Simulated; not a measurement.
C2H4SiTe, SMILES C=C1[SiH2][Te]1, a rigid scan of one bond length

Computed with the DFT code, driven from Python.

Input file `c2h4site.xyz`:
```text
8

C    -0.84880    1.29740   -0.27380
C    -0.26840    0.17350   -0.35980
Si    0.79950   -1.11320    0.46690
Te    0.33010   -1.65140   -1.58510
H    -1.46590    1.69570   -1.15170
H    -0.84280    1.94850    0.62090
H     2.23110   -0.61730    0.66960
H     0.15730   -1.79040    1.55710
```

Run as a notebook:

In [1]:
```python
import dft as az
import numpy as np
```

In [2]:
```python
mol = az.Crystal.molecule_from_extxyz("c2h4site.xyz")
```

In [3]:
```python
symbols = [site.symbol for site in mol.cartesian_sites]
start = np.array([site.position_ang for site in mol.cartesian_sites])
axis = (start[4] - start[0]) / np.linalg.norm(start[4] - start[0])
moving = [4]
lengths, energies = [1.007, 1.053, 1.099, 1.145, 1.19, 1.236, 1.282, 1.351], []
for length in lengths:
    xyz = start.copy()
    xyz[moving] += (length - np.linalg.norm(start[4] - start[0])) * axis
    point = az.Crystal.molecule()
    for symbol, place in zip(symbols, xyz):
        point = point.atom(symbol, place.tolist())
    calculation = (
        point.calculation()
        .basis(gaussian="def2-SVP")
        .functional("hf")
    )
    data = calculation.run(threads=1, pin="off").report
    energies.append(data["free_energy_ev"])
    print(f"r = {length:6.3f} A  E = {energies[-1]:.5f} eV  <S^2> = {abs(data['mean_field']['state']['spin_squared']):.3f}")
```
```text
r =  1.007 A  E = -17244.79643 eV  <S^2> = 0.000
r =  1.053 A  E = -17244.91585 eV  <S^2> = 0.000
r =  1.099 A  E = -17244.93950 eV  <S^2> = 0.000
r =  1.145 A  E = -17244.88931 eV  <S^2> = 0.000
r =  1.190 A  E = -17244.78545 eV  <S^2> = 0.000
r =  1.236 A  E = -17244.63680 eV  <S^2> = 0.000
r =  1.282 A  E = -17244.45602 eV  <S^2> = 0.000
r =  1.351 A  E = -17244.14292 eV  <S^2> = 0.000
```

In [4]:
```python
# quartic fit about the minimum
fit = np.polynomial.Polynomial.fit(lengths, np.array(energies) - min(energies), 4).convert()
roots = [r.real for r in fit.deriv().roots() if abs(r.imag) < 1e-9 and fit.deriv(2)(r.real) > 0]
r_e = min(roots, key=lambda r: abs(r - lengths[int(np.argmin(energies))]))
print(f"minimum of the fit at {r_e:.4f} A, force constant {fit.deriv(2)(r_e):.2f} eV/A^2")
```
```text
minimum of the fit at 1.0892 A, force constant 36.94 eV/A^2
```

Caveats:
- Total energies depend on the basis set; only differences at equal settings carry meaning.
- The rest of the molecule is held rigid at a force-field or estimated start geometry, and the basis set is modest; single-reference methods fail as a bond breaks.
- def2 sets replace the cores of elements past krypton by effective core potentials.
- Hartree-Fock leaves correlation out, so bond, atomisation and ionisation energies come out well too low.
- The orbitals are restricted, so S² is zero by construction.
- Wall time of the script: 13 s on 1 thread of Arm Neoverse V1 (shared host), peak memory 0.24 GiB.
